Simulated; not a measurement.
# ScIn2: one candidate of a structure search, part 2 of 2

Where does this trial cell of ScIn2 go when cell and atoms are let free?

DFT PBE, scalar-relativistic, plane waves, PAW. The steps go on from the part before.

## 4. Another rough relaxation

The end of the coarse run is made exact in the group found at a tolerance of 0.06 Å and reduced to its primitive cell.

Contents of input.yaml:

```yaml
crystal:
  lattice:
    - [4.9857660044, 0.0, 0.0]
    - [-2.4928830022, 4.3178000171, 0.0]
    - [0.0, 0.0, 3.5330419868]
  atoms:
    - { symbol: Sc, position: [0.3333333333, 0.6666666667, 0.0] }
    - { symbol: In, position: [0.6666666667, 0.3333333333, 0.0] }
    - { symbol: In, position: [0.0, 0.0, 0.5] }
basis:
  ecutwfc: 420
kpoints:
  mp_grid: { grid: [6, 6, 6] }
hamiltonian:
  xc: pbe
scf:
  occupations: { method: gaussian, width: 0.1 }
  lower_state_search: "off"
output:
  forces: true
  stress: true
  eigenvalues: true
relax:
  adjacent_minimum: "off"
  f_tol: 0.04
  max_steps: 70
  cell: { stress_tol: 0.4 }
```

Launch:

```sh
> dft run input.yaml --threads 1 --pin off --max-ram 2560MiB --backend cpu --events-out ev --progress --plain --runs-dir out
```

Log, cut to the lines that bear on the results:

```text
Warning: RAYON_NUM_THREADS=1 ignored (pool sized by the plan → 1); use --threads N
[...]
Pseudopotentials: kind: paw
Pseudopotential: Sc, paw, valence charge 11, recommended cutoff 420 eV (normal), Sc.paw
Pseudopotential: In, paw, valence charge 13, recommended cutoff 420 eV (normal), In.paw
Functional definition: PBE
[...]
Crystal: 3 atoms, lattice volume = 76.058 Å³
Basis set: ecut = 420 eV, 1505 PW (Γ), exchange–correlation on 72×72×48 points (8 copies of the dense FFT grid, shifted against one another)
Bands: 23, of which v1, the nominal top of the filled ones, is band 19 counted from 1 (18 counted from 0)
Symmetry: 12 space group operations
Space group: P-6m2 (ITA 187), of the structure as read, at distance tolerance 4.2e-5 Å
k-points: 28 of 216 (time reversal used)
[...]
  atom   2  In    -0.00000000     0.00000000     0.00000000
  atom   3  In     0.00000000    -0.00000000     0.00000000
[...]
--- Stress (GPa, compression-positive) ---
       -0.013325      -0.000000       0.000000
        0.000000      -0.013325       0.000000
        0.000000       0.000000       0.010432
  P = ⅓ Tr σ = -0.0054 GPa (-0.054 kbar)
--- Band table (eV; the first three rows and the last of 28) ---
[... band rows left out ...]
[...]
--- Relaxed structure (3 steps of the walk, 3 accepted, 1 SCFs on fresh bases) ---
  F+E_penalty+E_count = -13331.67070875 eV   max|allowed force component| = 5.551e-17 eV/Å   (the final SCF, on the basis selected at the relaxed cell)
  cell:  # Å, volume = 75.2597 Å³
    - [5.053028444389967, 9.669707882866905e-33, 0.0]
    - [-2.5265142221949835, 4.376050998887075, 0.0]
    - [0.0, 0.0, 3.403520709405066]
  atoms:
    - { symbol: Sc, position: [0.33333333333333337, 0.6666666666666667, 0.0] }
    - { symbol: In, position: [0.6666666666666667, 0.33333333333333337, 0.0] }
    - { symbol: In, position: [8.454351313498595e-35, 2.849727262423796e-34, 0.5] }
```

Run time: 18 s. Hardware: 1 thread of Intel Xeon Platinum 8375C at 2.90GHz (Ice Lake), shared host; peak memory 0.41 GiB.

Step by step:

```csv
step,energy from step 1 (eV/cell),largest force component (eV/Å),pressure (GPa),volume (Å³)
1,0.0000,0.0000,-0.17,76.06
2,-0.0161,0.0000,0.04,75.29
3,-0.0183,0.0000,0.00,75.26
4,-0.0181,0.0000,-0.01,75.26
```

Step 1 is the start. Step 4 repeats the geometry before it on a plane-wave basis chosen anew for that cell, so its energy need not be comparable with the rows above.

|  | before | after | change |
| --- | --- | --- | --- |
| a (Å) | 4.986 | 5.053 | +1.3 % |
| b (Å) | 4.986 | 5.053 | +1.3 % |
| c (Å) | 3.533 | 3.404 | -3.7 % |
| volume (Å³/atom) | 25.35 | 25.09 | -1.0 % |
| shortest distance (Å) | 2.879 | 2.917 | +1.3 % |
| space group (0.01 Å) | P-6m2 | P-6m2 | same |

Forces and stress were held to the start's 12 operations: a distortion of lower symmetry was not tested.

## 5. Spin check on a coarse mesh

Contents of input.yaml:

```yaml
crystal:
  lattice:
    - [5.0530284444, 0.0, 0.0]
    - [-2.5265142222, 4.3760509989, 0.0]
    - [0.0, 0.0, 3.4035207094]
  atoms:
    - { symbol: Sc, position: [0.3333333333, 0.6666666667, 0.0], spin: 1.0 }
    - { symbol: In, position: [0.6666666667, 0.3333333333, 0.0] }
    - { symbol: In, position: [0.0, 0.0, 0.5] }
basis:
  ecutwfc: 420
kpoints:
  mp_grid: { grid: [6, 6, 6] }
hamiltonian:
  xc: pbe
scf:
  occupations: { method: gaussian, width: 0.1 }
  lower_state_search: "off"
output:
  forces: true
  stress: true
  eigenvalues: true
  populations: true
magnetization:
  spin_polarized: true
```

Launch:

```sh
> dft run input.yaml --threads 1 --pin off --max-ram 2560MiB --backend cpu --events-out ev --progress --plain --runs-dir out
```

Log, cut to the lines that bear on the results:

```text
[...]
SCF converged after 16 iterations
Magnetization: 0.0000 μB (18.5000 up, 18.5000 down)
Absolute magnetization: 0.0000 μB (∫|ρ↑−ρ↓|, with the PAW one-centre terms)
Spin contamination: 0.0000 ħ² per cell (⟨S²⟩ above its minimum at these occupations)
Per-site moments (μB) at R_I (Å): [(1.9849652862570573e-6, 1.2034140246969176), (-1.5988225490927666e-6, 1.2034140246969176), (7.026994934918207e-7, 1.3931890843782608)]
Free energy (F): -13331.670709 eV
[...]
E sigma→0 (E₀):  -13331.664796 eV
Entropy (-TS):   -0.011826 eV (-3.942 meV/atom)
Fermi energy:    10.320669 eV
[...]
--- Forces (eV/Å), atoms counted from 1 ---
  atom   1  Sc    -0.00000000    -0.00000000     0.00000000
  atom   2  In    -0.00000000     0.00000000    -0.00000000
  atom   3  In     0.00000000     0.00000000     0.00000000
[...]
--- Stress (GPa, compression-positive) ---
       -0.013309      -0.000000      -0.000000
       -0.000000      -0.013309       0.000000
       -0.000000       0.000000       0.010469
  P = ⅓ Tr σ = -0.0054 GPa (-0.054 kbar)
--- Band table (eV; the first three rows and the last of 56) ---
  k-point 0 ↑: bands = ["-39.7045", "-18.3782", "-18.3782", "-18.2036", "-4.4359", "-4.2926", "-4.2926", "-4.2248", "-4.2248", "-4.1441", "-3.9950", "-3.9950", "-3.9449", "-3.9449", "1.5115", "8.3475", "8.3475", "8.3701", "10.1962", "11.6088", "11.6088", "12.3995", "12.3995"]
[...]
--- Löwdin populations: 3 sites ---
  site symbol       q [e]    m [muB]
     0     Sc     10.3306     0.0000
     1     In     13.2542    -0.0000
     2     In     13.3193     0.0000
  spilling = 0.002594 (of n_electrons = 37.000000)
```

Run time: 17 s. Hardware: 1 thread of Intel Xeon Platinum 8375C at 2.90GHz (Ice Lake), shared host; peak memory 0.43 GiB.

Site by site:

```csv
atom,Löwdin electrons
Sc1,10.33
In2,13.25
In3,13.32
```

The same cell is solved with trial moments on Sc. The largest site moment that stays is 0.00 μB and the cell's total 0.00 μB. The workflow keeps spin only above 0.25 μB on a site, so the next run goes without spin.

## 6. Full relaxation

The end of the coarse run is made exact in the group found at a tolerance of 0.06 Å and reduced to its primitive cell.

Contents of input.yaml:

```yaml
crystal:
  lattice:
    - [5.0530284444, 0.0, 0.0]
    - [-2.5265142222, 4.3760509989, 0.0]
    - [0.0, 0.0, 3.4035207094]
  atoms:
    - { symbol: Sc, position: [0.3333333333, 0.6666666667, 0.0] }
    - { symbol: In, position: [0.6666666667, 0.3333333333, 0.0] }
    - { symbol: In, position: [0.0, 0.0, 0.5] }
basis:
  ecutwfc: 420
kpoints:
  mp_grid: { grid: [12, 12, 14] }
hamiltonian:
  xc: pbe
scf:
  occupations: { method: gaussian, width: 0.1 }
output:
  forces: true
  stress: true
  eigenvalues: true
  write_density: true
  write_potential: true
  elf: true
  volumetric_format: npy
relax:
  adjacent_minimum: "off"
  f_tol: 0.01
  max_steps: 80
  cell: { stress_tol: 0.05 }
```

Launch:

```sh
> dft run input.yaml --threads 1 --pin off --max-ram 2560MiB --backend cpu --events-out ev --progress --plain --runs-dir out
```

Log, cut to the lines that bear on the results:

```text
Warning: RAYON_NUM_THREADS=1 ignored (pool sized by the plan → 1); use --threads N
[...]
[... 4 set-up lines as earlier in the session ...]
[...]
Crystal: 3 atoms, lattice volume = 75.260 Å³
Basis set: ecut = 420 eV, 1457 PW (Γ), exchange–correlation on 72×72×48 points (8 copies of the dense FFT grid, shifted against one another)
Bands: 23, of which v1, the nominal top of the filled ones, is band 19 counted from 1 (18 counted from 0)
[... 2 set-up lines as earlier in the session ...]
k-points: 152 of 2016 (time reversal used)
[...]
--- Stress (GPa, compression-positive) ---
       -0.013490      -0.000000       0.000000
       -0.000000      -0.013490      -0.000000
        0.000000       0.000000      -0.001851
  P = ⅓ Tr σ = -0.0096 GPa (-0.096 kbar)
--- Band table (eV; the first three rows and the last of 152) ---
[... band rows left out ...]
[...]
--- Relaxed structure (3 steps of the walk, 3 accepted, 1 SCFs on fresh bases) ---
  F+E_penalty+E_count = -13331.67674341 eV   max|allowed force component| = 1.850e-17 eV/Å   (the final SCF, on the basis selected at the relaxed cell)
  cell:  # Å, volume = 75.4233 Å³
    - [5.048152762130306, 7.376007821052845e-33, -2.941545241667523e-19]
    - [-2.524076381065153, 4.371828534189428, 1.4707726208337615e-19]
    - [-1.9813088839313596e-19, 0.0, 3.4175124030625237]
  atoms:
    - { symbol: Sc, position: [0.3333333333333333, 0.6666666666666666, 4.558349129556025e-35] }
    - { symbol: In, position: [0.6666666666666666, 0.3333333333333333, -1.0833355937178202e-34] }
    - { symbol: In, position: [-1.504632769052528e-35, 2.445037958846008e-34, 0.5] }
```

Run time: 86 s. Hardware: 1 thread of Intel Xeon Platinum 8375C at 2.90GHz (Ice Lake), shared host; peak memory 0.58 GiB.

Relaxation path:

```csv
step,energy from step 1 (eV/cell),largest force component (eV/Å),pressure (GPa),volume (Å³)
1,0.0000,0.0000,0.08,75.26
2,-0.0001,0.0000,-0.02,75.43
3,-0.0002,0.0000,-0.01,75.42
4,-0.0002,0.0000,-0.01,75.42
```

Step 1 is the start. Step 4 repeats the geometry before it on a plane-wave basis chosen anew for that cell, so its energy need not be comparable with the rows above.

|  | before | after | change |
| --- | --- | --- | --- |
| a (Å) | 5.053 | 5.048 | -0.1 % |
| b (Å) | 5.053 | 5.048 | -0.1 % |
| c (Å) | 3.404 | 3.418 | +0.4 % |
| volume (Å³/atom) | 25.09 | 25.14 | +0.2 % |
| shortest distance (Å) | 2.917 | 2.915 | -0.1 % |
| space group (0.01 Å) | P-6m2 | P-6m2 | same |

The run keeps the 12 symmetry operations of the start, so it could not have lowered the symmetry.

Density in a lattice plane of the grid's cell (edges 5.05 and 5.05 Å, at 0.000 of the third edge), which holds Sc and In.

Ten even steps from '0' (0.09 e/Å³) to '9' (12.01 e/Å³):
```
000000000000000000000000
000000000000000000000000
000000000000000000000000
000000001221100000000000
000000134443100000000000
000001355552100000000000
000002456541000000000000
000013455320000000000000
000012332100000000000000
000001110000000001110000
000000000000000123321000
000000000000002467531000
000000000000014799521000
000000000000136896310000
000000000000135653100000
000000000000122221000000
000000000000001000000000
000000000000000000000000
000000000000000000000000
000000000000000000000000
```
Columns run along the first of these edges and rows up along the second, over one cell in 24 and 20 even steps from the bottom left corner. Atoms in the plane (fractional): Sc at (0.33, 0.67), In at (0.67, 0.33).

ELF in the same plane.

Values, 12 rows by 12 columns:
```
0.23 0.24 0.23 0.15 0.10 0.12 0.12 0.09 0.15 0.23 0.24 0.23
0.26 0.23 0.10 0.13 0.48 0.65 0.51 0.09 0.10 0.23 0.26 0.26
0.30 0.15 0.13 0.64 0.59 0.64 0.71 0.09 0.15 0.30 0.33 0.33
0.34 0.10 0.48 0.59 0.07 0.61 0.50 0.10 0.33 0.38 0.36 0.39
0.34 0.12 0.65 0.64 0.61 0.65 0.12 0.32 0.33 0.26 0.26 0.33
0.33 0.12 0.51 0.71 0.50 0.12 0.32 0.30 0.28 0.24 0.28 0.30
0.34 0.09 0.09 0.09 0.10 0.32 0.30 0.24 0.04 0.03 0.24 0.31
0.34 0.15 0.10 0.15 0.33 0.33 0.28 0.04 0.00 0.05 0.27 0.34
0.30 0.23 0.23 0.30 0.38 0.26 0.24 0.03 0.05 0.22 0.27 0.38
0.26 0.24 0.26 0.33 0.36 0.26 0.28 0.24 0.27 0.27 0.36 0.33
0.23 0.23 0.26 0.33 0.39 0.33 0.30 0.31 0.34 0.38 0.33 0.26
0.22 0.23 0.26 0.30 0.34 0.34 0.33 0.34 0.34 0.30 0.26 0.23
```
Columns run along the first of these edges and rows up along the second, over one cell in 12 and 12 even steps from the bottom left corner. Atoms in the plane (fractional): Sc at (0.33, 0.67), In at (0.67, 0.33).

Both are smooth fields of the valence electrons: close to the nuclei they are not physical.

Maxima of ELF outside the ion cores: 0.53 between the atoms, 1.9 Å from In.

## 7. Variant: basis.precision f64, scf.algorithm direct_min, eigensolver.kind davidson

Contents of input.yaml:

```yaml
crystal:
  lattice:
    - [5.0481527621, 0.0, 0.0]
    - [-2.5240763811, 4.3718285342, 0.0]
    - [0.0, 0.0, 3.4175124031]
  atoms:
    - { symbol: Sc, position: [0.3333333333, 0.6666666667, 0.0] }
    - { symbol: In, position: [0.6666666667, 0.3333333333, 0.0] }
    - { symbol: In, position: [0.0, 0.0, 0.5] }
basis:
  ecutwfc: 420
  precision: f64
kpoints:
  mp_grid: { grid: [12, 12, 14] }
hamiltonian:
  xc: pbe
scf:
  occupations: { method: gaussian, width: 0.1 }
  algorithm: direct_min
  eigensolver: { kind: davidson }
output:
  forces: true
  eigenvalues: true
  stress: true
```

Launch:

```sh
> dft run input.yaml --threads 1 --pin off --max-ram 2560MiB --backend cpu --events-out ev --progress --plain --runs-dir out
```

Log, cut to the lines that bear on the results:

```text
Warning: RAYON_NUM_THREADS=1 ignored (pool sized by the plan → 1); use --threads N
[...]
[... 4 set-up lines as earlier in the session ...]
[...]
Crystal: 3 atoms, lattice volume = 75.423 Å³
Basis set: ecut = 420 eV, 1457 PW (Γ), exchange–correlation on 72×72×48 points (8 copies of the dense FFT grid, shifted against one another)
Bands: 23, of which v1, the nominal top of the filled ones, is band 19 counted from 1 (18 counted from 0)
[... 2 set-up lines as earlier in the session ...]
k-points: 152 of 2016 (time reversal used)
[...]
SCF converged after 7 iterations
Stability not checked: this state was not tested for a lower state beside it, because a direct minimisation reached the state, and no test of it is asked (direct_minimisation; see scf.lower_state_search)
Free energy (F): -13331.676743 eV
[...]
E sigma→0 (E₀):  -13331.670632 eV
Entropy (-TS):   -0.012223 eV (-4.074 meV/atom)
Fermi energy:    10.323561 eV
[...]
--- Forces (eV/Å), atoms counted from 1 ---
  atom   1  Sc     0.00000000    -0.00000000     0.00000000
  atom   2  In    -0.00000000     0.00000000     0.00000000
  atom   3  In     0.00000000    -0.00000000     0.00000000
[...]
--- Stress (GPa, compression-positive) ---
       -0.013521       0.000000       0.000000
        0.000000      -0.013521       0.000000
        0.000000       0.000000      -0.001911
  P = ⅓ Tr σ = -0.0097 GPa (-0.097 kbar)
--- Band table (eV; the first three rows and the last of 152) ---
[... band rows left out ...]
[...]
```

It took 59 s on 1 thread of Intel Xeon Platinum 8375C at 2.90GHz (Ice Lake), shared host; peak memory 0.79 GiB.

```csv
run,ending,energy change,pressure (GPa),gap (eV),force (eV/Å),cycles,time
step 6,converged,0,0.0,0.00,0.00,-,86 s
variant,converged,0.0 meV/atom,0.0,0.00,0.00,7,59 s
```

The changed arithmetic precision and solver doesn't alter the result here (within 0.5 meV/atom).

## 8. Outcome

The summary covers parts 1 to 2. Changes of volume or cell count from the first structure of part 1.

| quantity | value |
| --- | --- |
| symmetry at the end (tolerance 0.05 Å) | space group P-6m2 (No. 187) |
| conventional cell | a = 5.048 Å, b = 5.048 Å, c = 3.418 Å, α = 90.00°, β = 90.00°, γ = 120.00° |
| volume | 25.14 Å³/atom |
| energy over the elements | -0.06 eV/atom |
| gap on the mesh | none (metal) |

In words: The space group P-6m2 (No. 187) is kept, and the volume per atom shrinks by 7.8 % from the first guess. It lies below the elements, which doesn't yet make it stable: competing phases were not computed in this session. No finished test with a distortion of lower symmetry is shown, so the end may be a saddle point. Other magnetic orders were not searched.
